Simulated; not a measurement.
# A two-dimensional sheet of AlPCl₂ of the chair type: a line through an energy map

Aim: follow the energy of a two-dimensional sheet of AlPCl₂ of the chair type (4 atoms in the cell) along one coordinate, lattice constant a of the sheet (both vectors scaled alike), with the other held at thickness: height of Cl3 above Cl4, all heights scaled alike = 4.937 Å.

Method: DFT PBE+D3(BJ), scalar-relativistic, plane waves, PAW.

18 further runs of the same task are left out: 18 set aside as unsound or not needed.

## Step 1: The starting structure

The structure is trigonal, space group P3m1 (No. 156). Conventional cell: a = 3.773 Å, b = 3.773 Å, c = 33.960 Å, α = 90.00°, β = 90.00°, γ = 120.00°. Al (site symmetry 3m) is surrounded by 1 Cl at 2.10 Å and 3 P at 2.31 Å. Around P (site symmetry 3m) lie 1 Cl at 2.07 Å and 3 Al at 2.31 Å. Around Cl (site symmetry 3m) lie 1 Al at 2.10 Å. Cl (site symmetry 3m) has 1 P at 2.07 Å as nearest neighbours.

Structure file:

```xyz
4
Lattice="3.7730 0.0000 0.0000 -1.8865 3.2675 0.0000 0.0000 0.0000 33.9600" Properties=species:S:1:pos:R:3 pbc="T T T"
Al    0.0000    2.1783   16.4123
P     1.8865    1.0892   15.6447
Cl    0.0000    2.1783   18.5100
Cl    1.8865    1.0892   13.5730
```

This is the geometry of the first run shown, built on a cell relaxed beforehand with the same method.

## Step 2: Plan of the line

Atoms count from 1 in the order of the input.

The lattice constant and the thickness of a sheet are varied, nothing relaxed.

- lattice constant a of the sheet (both vectors scaled alike): 7 values from 3.773 to 4.087 Å
- thickness: height of Cl3 above Cl4, all heights scaled alike: 7 values from 4.680 to 5.194 Å

Nothing else is relaxed. Points are written as (first, second).

## Step 3: Grid point (3.773 Å, 4.937 Å)

Along c the cell is not periodic, so the sheet has no images above or below.

input.yaml

```yaml
crystal:
  lattice:
    - [3.773, 0.0, 0.0]
    - [-1.8865, 3.2675138485, 0.0]
    - [0.0, 0.0, 33.96]
  atoms:
    - { symbol: Al, position: [0.3333333333, 0.6666666667, 0.4832838417] }
    - { symbol: P, position: [0.6666666667, 0.3333333333, 0.4606814203] }
    - { symbol: Cl, position: [0.3333333333, 0.6666666667, 0.5450521022] }
    - { symbol: Cl, position: [0.6666666667, 0.3333333333, 0.3996751882] }
  periodic: [true, true, false]
basis:
  ecutwfc: 420
kpoints:
  mp_grid: { grid: [9, 9, 1] }
hamiltonian:
  xc: pbe
  dispersion: d3bj
scf:
  occupations: { method: gaussian, width: 0.02 }
output:
  forces: true
  stress: true
  eigenvalues: true
```

Launch:

```bash
dft run input.yaml --threads 1 --pin off --max-ram 3072MiB --backend cpu --events-out ev --progress --plain --runs-dir out
```

The log of the run (excerpt; [...] marks lines left out):

```text
Warning: RAYON_NUM_THREADS=1 ignored (pool sized by the plan → 1); use --threads N
[...]
Pseudopotentials: kind: paw
Pseudopotential: Al, paw, valence charge 3, recommended cutoff 420 eV (normal), Al.paw
Pseudopotential: P, paw, valence charge 5, recommended cutoff 420 eV (normal), P.paw
Pseudopotential: Cl, paw, valence charge 7, recommended cutoff 420 eV (normal), Cl.paw
Functional definition: PBE
[...]
Crystal: 4 atoms, lattice volume = 418.670 Å³
Basis set: ecut = 420 eV, 8177 PW (Γ), exchange–correlation on 54×54×480 points (8 copies of the dense FFT grid, shifted against one another)
Bands: 15, of which v1, the nominal top of the filled ones, is band 11 counted from 1 (10 counted from 0)
Symmetry: 6 space group operations
Space group: P3m1 (ITA 156), of the structure as read, at distance tolerance 7.5e-5 Å
k-points: 12 of 81 (time reversal used)
[...]
SCF iter   1: F=—  HF=-3456.046484 eV  |F-HF|=—  |Δ(HF+E_count)|=         —  Δρ=9.68e-4  dr2=1.20e-2  ethr=1.77e-3  ⟨swp⟩=13.9  Hψ=1910  notcnv=0
[...]
SCF iter   8: F=-3456.046246 eV  HF=-3456.046246 eV  |F-HF|=9.84e-10  |Δ(HF+E_count)|=   1.00e-7  Δρ=3.30e-6  dr2=6.84e-8  ethr=4.55e-10  ⟨swp⟩=7.9  Hψ=1189  notcnv=0
[...]
SCF converged after 8 iterations
Free energy (F): -3456.046246 eV
[...]
E sigma→0 (E₀):  -3456.046246 eV
Fermi energy:    -5.596342 eV
[...]
--- Forces (eV/Å), atoms counted from 1 ---
  atom   1  Al     0.00000000    -0.00000000     0.55831131
  atom   2  P      0.00000000     0.00000000    -0.58610530
  atom   3  Cl     0.00000000    -0.00000000    -0.01574741
  atom   4  Cl     0.00000000    -0.00000000     0.04339404
[...]
--- 2D stress c σ (N/m, compression-positive) ---
        3.768168       0.000000       0.000000
        0.000000       3.768168       0.000000
        0.000000       0.000000       0.000000
  P = ½ c Tr σ = 3.7682 N/m
--- Band table (eV; the first three rows and the last of 12) ---
  k-point 0: bands = ["-22.3664", "-20.6340", "-17.2725", "-12.0158", "-9.6331", "-9.0077", "-9.0077", "-7.4749", "-7.4749", "-6.4503", "-6.4503", "-4.7426", "-2.6489", "-1.3809", "-1.3809"]
[...]
  ° read free of the cell's end (the report's vacuum.weakly_bound_levels)
```

Wall time 9.1 s (1 thread of Arm Neoverse V1, shared host); peak memory 0.47 GiB.

Read from this run: gap on the mesh 1.71 eV; ionisation potential 7.13 eV (top face), 5.77 eV (bottom face); electron affinity 5.42 eV (top face), 4.07 eV (bottom face).

## Step 4: The run at (3.825 Å, 4.937 Å)

Edit input.yaml of step 3 so:

```diff
@@ -2,4 +2,4 @@
   lattice:
-    - [3.773, 0.0, 0.0]
-    - [-1.8865, 3.2675138485, 0.0]
+    - [3.825, 0.0, 0.0]
+    - [-1.9125, 3.3125471695, 0.0]
     - [0.0, 0.0, 33.96]
```

Launch:

```bash
dft run input.yaml --threads 1 --pin off --max-ram 3072MiB --backend cpu --events-out ev --progress --plain --runs-dir out
```

The log of the run (excerpt; [...] marks lines left out):

```text
[...]
SCF converged after 8 iterations
Free energy (F): -3456.111023 eV
[...]
E sigma→0 (E₀):  -3456.111023 eV
Fermi energy:    -5.598812 eV
[...]
--- Forces (eV/Å), atoms counted from 1 ---
  atom   1  Al    -0.00000000     0.00000000     0.34492499
  atom   2  P      0.00000000    -0.00000000    -0.36328989
  atom   3  Cl     0.00000000     0.00000000    -0.01049263
  atom   4  Cl    -0.00000000     0.00000000     0.02880783
[...]
--- 2D stress c σ (N/m, compression-positive) ---
        2.334349       0.000000       0.000000
        0.000000       2.334349       0.000000
        0.000000       0.000000       0.000000
  P = ½ c Tr σ = 2.3343 N/m
--- Band table (eV; the first three rows and the last of 12) ---
  k-point 0: bands = ["-22.3358", "-20.6320", "-17.1538", "-11.9661", "-9.6378", "-9.0662", "-9.0662", "-7.5602", "-7.5602", "-6.4900", "-6.4900", "-4.7078", "-2.8590", "-1.4632", "-1.4632"]
[...]
  ° read free of the cell's end (the report's vacuum.weakly_bound_levels)
```

Wall time 9 s (1 thread of Arm Neoverse V1, shared host); peak memory 0.47 GiB.

From the log: gap on the mesh 1.78 eV; ionisation potential 7.15 eV (top face), 5.83 eV (bottom face); electron affinity 5.37 eV (top face), 4.05 eV (bottom face).

## Step 5: Point (3.877 Å, 4.937 Å)

Edit input.yaml of step 4 so:

```diff
@@ -2,4 +2,4 @@
   lattice:
-    - [3.825, 0.0, 0.0]
-    - [-1.9125, 3.3125471695, 0.0]
+    - [3.877, 0.0, 0.0]
+    - [-1.9385, 3.3575804905, 0.0]
     - [0.0, 0.0, 33.96]
```

Launch:

```bash
dft run input.yaml --threads 1 --pin off --max-ram 3072MiB --backend cpu --events-out ev --progress --plain --runs-dir out
```

The log of the run (excerpt; [...] marks lines left out):

```text
[...]
SCF converged after 8 iterations
Free energy (F): -3456.147735 eV
[...]
E sigma→0 (E₀):  -3456.147735 eV
Fermi energy:    -5.600367 eV
[...]
--- Forces (eV/Å), atoms counted from 1 ---
  atom   1  Al     0.00000000    -0.00000000     0.16101785
  atom   2  P      0.00000000     0.00000000    -0.17082753
  atom   3  Cl     0.00000000    -0.00000000    -0.00602636
  atom   4  Cl     0.00000000    -0.00000000     0.01571961
[...]
--- 2D stress c σ (N/m, compression-positive) ---
        1.089756       0.000000       0.000000
        0.000000       1.089756       0.000000
        0.000000       0.000000       0.000000
  P = ½ c Tr σ = 1.0898 N/m
--- Band table (eV; the first three rows and the last of 12) ---
  k-point 0: bands = ["-22.3057", "-20.6320", "-17.0376", "-11.9172", "-9.6442", "-9.1168", "-9.1168", "-7.6392", "-7.6392", "-6.5218", "-6.5218", "-4.6790", "-3.0574", "-1.5395", "-1.5395"]
[...]
```

It took 9 s on 1 thread of Arm Neoverse V1, shared host; peak memory 0.47 GiB.

From the log: gap on the mesh 1.84 eV; ionisation potential 7.16 eV (top face), 5.88 eV (bottom face); electron affinity 5.32 eV (top face), 4.04 eV (bottom face).

## Step 6: Grid point (3.930 Å, 4.937 Å)

Edit input.yaml of step 5 so:

```diff
@@ -2,4 +2,4 @@
   lattice:
-    - [3.877, 0.0, 0.0]
-    - [-1.9385, 3.3575804905, 0.0]
+    - [3.93, 0.0, 0.0]
+    - [-1.965, 3.4034798369, 0.0]
     - [0.0, 0.0, 33.96]
```

Launch:

```bash
dft run input.yaml --threads 1 --pin off --max-ram 3072MiB --backend cpu --events-out ev --progress --plain --runs-dir out
```

The log of the run:

```text
Warning: RAYON_NUM_THREADS=1 ignored (pool sized by the plan → 1); use --threads N
Engine: dft, aarch64-unknown-linux-gnu
Pseudopotentials: kind: paw
Pseudopotential: Al, paw, valence charge 3, recommended cutoff 420 eV (normal), Al.paw
Pseudopotential: P, paw, valence charge 5, recommended cutoff 420 eV (normal), P.paw
Pseudopotential: Cl, paw, valence charge 7, recommended cutoff 420 eV (normal), Cl.paw
Functional definition: PBE
  parameter kappa = 0.804
  parameter beta = 0.06672455060314922
  exchange = pbe_x(kappa = kappa, mu = beta*pi^2/3)
  correlation = pbe_c(beta = beta)
Crystal: 4 atoms, lattice volume = 454.238 Å³
Basis set: ecut = 420 eV, 9005 PW (Γ), exchange–correlation on 54×54×480 points (8 copies of the dense FFT grid, shifted against one another)
Bands: 15, of which v1, the nominal top of the filled ones, is band 11 counted from 1 (10 counted from 0)
Symmetry: 6 space group operations
Space group: P3m1 (ITA 156), of the structure as read, at distance tolerance 7.7e-5 Å
k-points: 12 of 81 (time reversal used)
Non-local potential: Al, projectors of the file, l = 0: 2, l = 1: 2, l = 2: 1
Non-local potential: P, projectors of the file, l = 0: 2, l = 1: 2, l = 2: 2
Non-local potential: Cl, projectors of the file, l = 0: 2, l = 1: 2, l = 2: 2
PAW form: soft (Blöchl's): semilocal exchange-correlation on the pseudo side does not see the compensation charge
PAW one-centre angular grid: Al, 110 points (default); XC on 64 Gauss nodes
PAW one-centre angular grid: P, 110 points (default); XC on 64 Gauss nodes
PAW one-centre angular grid: Cl, 110 points (default); XC on 64 Gauss nodes
Initial density: superposition of atomic densities (neutral atoms: chi_scale 0, normalization atom), corrected by the library's trained network
Initial wavefunctions: pseudopotential atomic-orbital guess
Functional: x = pbe(κ = 0.804, μ = 0.2195149727645171), c = pbe(β = 0.06672455060314922)
SCF iter   1: F=—  HF=-3456.158450 eV  |F-HF|=—  |Δ(HF+E_count)|=         —  Δρ=7.97e-4  dr2=4.60e-3  ethr=1.77e-3  ⟨swp⟩=13.5  Hψ=1865  notcnv=0
preconditioner: auto → none  [insulator: Δε(μ)=1.888 eV  Ē_g=10.158 eV  σ=0.020 eV  W_gap=1.00  n_scr=16 (ndim 8)  ℏωp=8.2 eV  f_vac=0.749  D(μ)=0.00/eV (n_scr^D=0)  ε∞_Penn≈1.6]
SCF iter   2: F=—  HF=-3456.159843 eV  |F-HF|=—  |Δ(HF+E_count)|=   1.39e-3  Δρ=5.45e-4  dr2=4.02e-3  ethr=2.09e-5  ⟨swp⟩=4.8  Hψ=613  notcnv=0
SCF iter   3: F=—  HF=-3456.159260 eV  |F-HF|=—  |Δ(HF+E_count)|=   5.83e-4  Δρ=3.09e-4  dr2=6.82e-4  ethr=1.83e-5  ⟨swp⟩=2.6  Hψ=308  notcnv=0
SCF iter   4: F=—  HF=-3456.159631 eV  |F-HF|=—  |Δ(HF+E_count)|=   3.72e-4  Δρ=1.79e-4  dr2=9.33e-4  ethr=3.10e-6  ⟨swp⟩=3.3  Hψ=380  notcnv=0
SCF iter   5: F=—  HF=-3456.159582 eV  |F-HF|=—  |Δ(HF+E_count)|=   4.93e-5  Δρ=5.70e-5  dr2=2.29e-5  ethr=3.10e-6  ⟨swp⟩=2.2  Hψ=242  notcnv=0
SCF iter   6: F=—  HF=-3456.159509 eV  |F-HF|=—  |Δ(HF+E_count)|=   7.29e-5  Δρ=2.22e-5  dr2=2.97e-6  ethr=1.04e-7  ⟨swp⟩=3.8  Hψ=428  notcnv=0
SCF iter   7: F=—  HF=-3456.159513 eV  |F-HF|=—  |Δ(HF+E_count)|=   3.71e-6  Δρ=8.78e-6  dr2=7.62e-7  ethr=1.35e-8  ⟨swp⟩=2.8  Hψ=370  notcnv=0
SCF iter   8: F=—  HF=-3456.159513 eV  |F-HF|=—  |Δ(HF+E_count)|=   3.59e-9  Δρ=3.83e-6  dr2=1.82e-7  ethr=3.46e-9  ⟨swp⟩=2.8  Hψ=328  notcnv=0
SCF iter   9: F=-3456.159513 eV  HF=-3456.159513 eV  |F-HF|=4.47e-9  |Δ(HF+E_count)|=   3.36e-8  Δρ=1.02e-6  dr2=8.01e-9  ethr=4.55e-10  ⟨swp⟩=9.0  Hψ=1031  notcnv=0
SCF 1 converged in 9 iterations: F = -3456.159513 eV  dr2 = 8.01e-9
SCF converged after 9 iterations
Free energy (F): -3456.159513 eV
Harris-Foulkes:  -3456.159513 eV  (|F-HF|=4.47e-9)
Internal energy: -3456.159513 eV  (E = F + TS)
E sigma→0 (E₀):  -3456.159513 eV
Fermi energy:    -5.602374 eV
--- Per-component energies (eV) ---
  E_band       = -266.090754
  E_kinetic    = 415.147837
  E_local      = -20736.884436  (includes V_loc(G=0)·N_el)
  E_nonlocal   = 101.221957
  E_hartree    = 10145.853340
  E_xc         = -314.616274
  E_vxc        = -332.447427  (∫ρ·V_xc dr)
  E_paw        = -2355.224847  (= ΣΔE_a)
  E_vpaw       = -4.838108  (= ΣTr[D̂ρ^β])
  E_aug_tail   = 0.000182  (compensation charges beyond the density's cutoff)
  E_ewald      = 9289.015147
  E_disp       = -0.672417  (pairwise vdW)
  E_smearing   = -0.000000  (= −TS)
  E_closure    = 0.000000  (closes the sum)
  Σ components = -3456.159513   (vs F -3456.159513, Δ=0.00e0)
--- Forces (eV/Å), atoms counted from 1 ---
  atom   1  Al    -0.00000000     0.00000000     0.00008606
  atom   2  P      0.00000000    -0.00000000    -0.00248733
  atom   3  Cl    -0.00000000     0.00000000    -0.00171109
  atom   4  Cl    -0.00000000     0.00000000     0.00405057
  max |Σ_I F_I| component: 6.18e-5 eV/Å
--- 2D stress c σ (N/m, compression-positive) ---
       -0.006027       0.000000       0.000000
        0.000000      -0.006027       0.000000
        0.000000       0.000000       0.000000
  P = ½ c Tr σ = -0.0060 N/m
--- Band table (eV; the first three rows and the last of 12) ---
  k-point 0: bands = ["-22.2752", "-20.6337", "-16.9218", "-11.8679", "-9.6524", "-9.1607", "-9.1607", "-7.7139", "-7.7139", "-6.5466", "-6.5466", "-4.6583", "-3.2438", "-1.6113", "-1.6113"]
  k-point 1: bands = ["-22.2530", "-20.6111", "-16.8425", "-11.8414", "-9.6790", "-9.4402", "-9.2201", "-7.9143", "-7.7682", "-7.0172", "-6.6355", "-4.3853", "-2.8538", "-1.7128", "-1.2332"]
  k-point 2: bands = ["-22.1961", "-20.5531", "-16.6213", "-11.7885", "-10.1854", "-9.6950", "-9.3664", "-8.3410", "-7.8991", "-7.7254", "-6.8213", "-4.0394", "-2.9038", "-0.8528", "-0.5564"]
  k-point 11: bands = ["-22.0553", "-20.4091", "-15.9086", "-11.8199", "-11.0366", "-10.7013", "-9.8345", "-8.9636", "-8.4026", "-8.3912", "-7.9029", "-3.2446", "-1.0250", "-0.8768", "-0.1598"]
```

Run time: 10 s. Hardware: 1 thread of Arm Neoverse V1, shared host; peak memory 0.48 GiB.

This gives gap on the mesh 1.89 eV; ionisation potential 7.17 eV (top face), 5.93 eV (bottom face); electron affinity 5.28 eV (top face), 4.04 eV (bottom face).

## Step 7: Variant: ecutwfc 700 eV, occupations.method tetrahedron_uncorrected, width left out

Edit input.yaml of step 6 so:

```diff
@@ -12,3 +12,3 @@
 basis:
-  ecutwfc: 420
+  ecutwfc: "700 eV"
 kpoints:
@@ -19,6 +19,6 @@
 scf:
-  occupations: { method: gaussian, width: 0.02 }
+  occupations: { method: tetrahedron_uncorrected }
 output:
   forces: true
+  eigenvalues: true
   stress: true
-  eigenvalues: true
```

Launch:

```bash
dft run input.yaml --threads 1 --pin off --max-ram 3072MiB --backend cpu --events-out ev --progress --plain --runs-dir out
```

The log of the run:

```text
Warning: RAYON_NUM_THREADS=1 ignored (pool sized by the plan → 1); use --threads N
Engine: dft, aarch64-unknown-linux-gnu
Pseudopotentials: kind: paw
Pseudopotential: Al, paw, valence charge 3, recommended cutoff 420 eV (normal), Al.paw
Pseudopotential: P, paw, valence charge 5, recommended cutoff 420 eV (normal), P.paw
Pseudopotential: Cl, paw, valence charge 7, recommended cutoff 420 eV (normal), Cl.paw
Functional definition: PBE
  parameter kappa = 0.804
  parameter beta = 0.06672455060314922
  exchange = pbe_x(kappa = kappa, mu = beta*pi^2/3)
  correlation = pbe_c(beta = beta)
Crystal: 4 atoms, lattice volume = 454.238 Å³
Basis set: ecut = 700 eV, 19233 PW (Γ), exchange–correlation on 72×72×600 points (8 copies of the dense FFT grid, shifted against one another)
Bands: 15, of which v1, the nominal top of the filled ones, is band 11 counted from 1 (10 counted from 0)
Symmetry: 6 space group operations
Space group: P3m1 (ITA 156), of the structure as read, at distance tolerance 7.7e-5 Å
k-points: 12 of 81 (time reversal used)
Non-local potential: Al, projectors of the file, l = 0: 2, l = 1: 2, l = 2: 1
Non-local potential: P, projectors of the file, l = 0: 2, l = 1: 2, l = 2: 2
Non-local potential: Cl, projectors of the file, l = 0: 2, l = 1: 2, l = 2: 2
PAW form: soft (Blöchl's): semilocal exchange-correlation on the pseudo side does not see the compensation charge
PAW one-centre angular grid: Al, 110 points (default); XC on 64 Gauss nodes
PAW one-centre angular grid: P, 110 points (default); XC on 64 Gauss nodes
PAW one-centre angular grid: Cl, 110 points (default); XC on 64 Gauss nodes
Initial density: superposition of atomic densities (neutral atoms: chi_scale 0, normalization atom), corrected by the library's trained network
Initial wavefunctions: pseudopotential atomic-orbital guess
Functional: x = pbe(κ = 0.804, μ = 0.2195149727645171), c = pbe(β = 0.06672455060314922)
SCF iter   1: F=—  HF=-3456.159578 eV  |F-HF|=—  |Δ(HF+E_count)|=         —  Δρ=8.10e-4  dr2=4.66e-3  ethr=1.77e-3  ⟨swp⟩=14.2  Hψ=1907  notcnv=0
preconditioner: auto → none  [insulator: Δε(μ)=1.888 eV  Ē_g=10.158 eV  n_scr=16 (ndim 8)  ℏωp=8.2 eV  f_vac=0.749  ε∞_Penn≈1.6]
SCF iter   2: F=—  HF=-3456.160970 eV  |F-HF|=—  |Δ(HF+E_count)|=   1.39e-3  Δρ=5.50e-4  dr2=4.17e-3  ethr=2.12e-5  ⟨swp⟩=4.6  Hψ=619  notcnv=0
SCF iter   3: F=—  HF=-3456.160340 eV  |F-HF|=—  |Δ(HF+E_count)|=   6.30e-4  Δρ=3.13e-4  dr2=6.97e-4  ethr=1.89e-5  ⟨swp⟩=3.2  Hψ=332  notcnv=0
SCF iter   4: F=—  HF=-3456.160700 eV  |F-HF|=—  |Δ(HF+E_count)|=   3.60e-4  Δρ=1.82e-4  dr2=9.27e-4  ethr=3.17e-6  ⟨swp⟩=4.6  Hψ=466  notcnv=0
SCF iter   5: F=—  HF=-3456.160650 eV  |F-HF|=—  |Δ(HF+E_count)|=   5.04e-5  Δρ=6.10e-5  dr2=2.89e-5  ethr=3.17e-6  ⟨swp⟩=3.6  Hψ=319  notcnv=0
SCF iter   6: F=—  HF=-3456.160615 eV  |F-HF|=—  |Δ(HF+E_count)|=   3.44e-5  Δρ=2.56e-5  dr2=4.29e-6  ethr=1.31e-7  ⟨swp⟩=4.8  Hψ=475  notcnv=0
SCF iter   7: F=—  HF=-3456.160619 eV  |F-HF|=—  |Δ(HF+E_count)|=   3.84e-6  Δρ=1.37e-5  dr2=1.79e-6  ethr=1.95e-8  ⟨swp⟩=4.6  Hψ=477  notcnv=0
SCF iter   8: F=—  HF=-3456.160619 eV  |F-HF|=—  |Δ(HF+E_count)|=   1.82e-7  Δρ=6.80e-6  dr2=4.59e-7  ethr=8.12e-9  ⟨swp⟩=5.0  Hψ=390  notcnv=0
iter 9 met the thresholds in force, and the SCF goes on: an eigenvalue changes by 10.27 meV, over its tolerance of 10.00 meV (output.eigenvalues, Limitations)
SCF iter   9: F=-3456.160619 eV  HF=-3456.160619 eV  |F-HF|=1.61e-9  |Δ(HF+E_count)|=   1.40e-7  Δρ=1.58e-6  dr2=1.82e-8  ethr=4.55e-10  ⟨swp⟩=4.8  Hψ=1048  notcnv=0
SCF iter  10: F=-3456.160619 eV  HF=-3456.160619 eV  |F-HF|=8.20e-10  |Δ(HF+E_count)|=   8.02e-9  Δρ=1.65e-7  dr2=1.19e-10  ethr=8.27e-11  ⟨swp⟩=2.3  Hψ=769  notcnv=0
SCF 1 converged in 10 iterations: F = -3456.160619 eV  dr2 = 1.19e-10
SCF converged after 10 iterations
an eigenvalue changed by more than its tolerance at an iteration that met the thresholds in force, so the SCF went on 1 time: the last check found none over its tolerance
Free energy (F): -3456.160619 eV
Harris-Foulkes:  -3456.160619 eV  (|F-HF|=8.20e-10)
Internal energy: -3456.160619 eV  (E = F + TS)
E sigma→0 (E₀):  -3456.160619 eV
Fermi energy:    -6.546616 eV
--- Per-component energies (eV) ---
  E_band       = -266.089824
  E_kinetic    = 415.149302
  E_local      = -20736.891676  (includes V_loc(G=0)·N_el)
  E_nonlocal   = 101.222259
  E_hartree    = 10145.858735
  E_xc         = -314.616309
  E_vxc        = -332.448131  (∫ρ·V_xc dr)
  E_paw        = -2355.225671  (= ΣΔE_a)
  E_vpaw       = -4.838668  (= ΣTr[D̂ρ^β])
  E_aug_tail   = 0.000013  (compensation charges beyond the density's cutoff)
  E_ewald      = 9289.015147
  E_disp       = -0.672417  (pairwise vdW)
  E_smearing   = -0.000000  (= −TS)
  E_closure    = -0.000000  (closes the sum)
  Σ components = -3456.160619   (vs F -3456.160619, Δ=0.00e0)
--- Forces (eV/Å), atoms counted from 1 ---
  atom   1  Al    -0.00000000     0.00000000     0.00037644
  atom   2  P      0.00000000    -0.00000000    -0.00268131
  atom   3  Cl    -0.00000000     0.00000000    -0.00217397
  atom   4  Cl    -0.00000000     0.00000000     0.00447873
  max |Σ_I F_I| component: 1.04e-7 eV/Å
--- 2D stress c σ (N/m, compression-positive) ---
       -0.006957       0.000000       0.000000
        0.000000      -0.006957       0.000000
        0.000000       0.000000       0.000000
  P = ½ c Tr σ = -0.0070 N/m
--- Band table (eV; the first three rows and the last of 12) ---
  k-point 0: bands = ["-22.2750", "-20.6336", "-16.9218", "-11.8678", "-9.6524", "-9.1607", "-9.1607", "-7.7139", "-7.7139", "-6.5466", "-6.5466", "-4.6583", "-3.2439", "-1.6114", "-1.6114"]
  k-point 1: bands = ["-22.2529", "-20.6110", "-16.8425", "-11.8413", "-9.6790", "-9.4401", "-9.2200", "-7.9143", "-7.7681", "-7.0171", "-6.6355", "-4.3853", "-2.8539", "-1.7129", "-1.2333"]
  k-point 2: bands = ["-22.1960", "-20.5530", "-16.6214", "-11.7884", "-10.1854", "-9.6950", "-9.3663", "-8.3409", "-7.8990", "-7.7254", "-6.8213", "-4.0393", "-2.9039", "-0.8528", "-0.5556"]
  k-point 11: bands = ["-22.0552", "-20.4090", "-15.9087", "-11.8198", "-11.0365", "-10.7012", "-9.8345", "-8.9635", "-8.4026", "-8.3912", "-7.9029", "-3.2446", "-1.0250", "-0.8768", "-0.1598"]
```

Run time: 25 s. Hardware: 1 thread of Arm Neoverse V1, shared host; peak memory 0.76 GiB.

```
    run     ending        energy change  gap (eV)  force (eV/Å)  cycles  time
 step 6  converged                    0      1.89          0.00       9  10 s
variant  converged  -0.3 meV/atom (σ→0)      1.89          0.00      10  25 s
```

Changing the cutoff and smearing hardly moves the energy: -0.3 meV/atom. Cost: 10 SCF cycles against 9, 25 s against 10 s.

(Continued in part 2 of 2.)
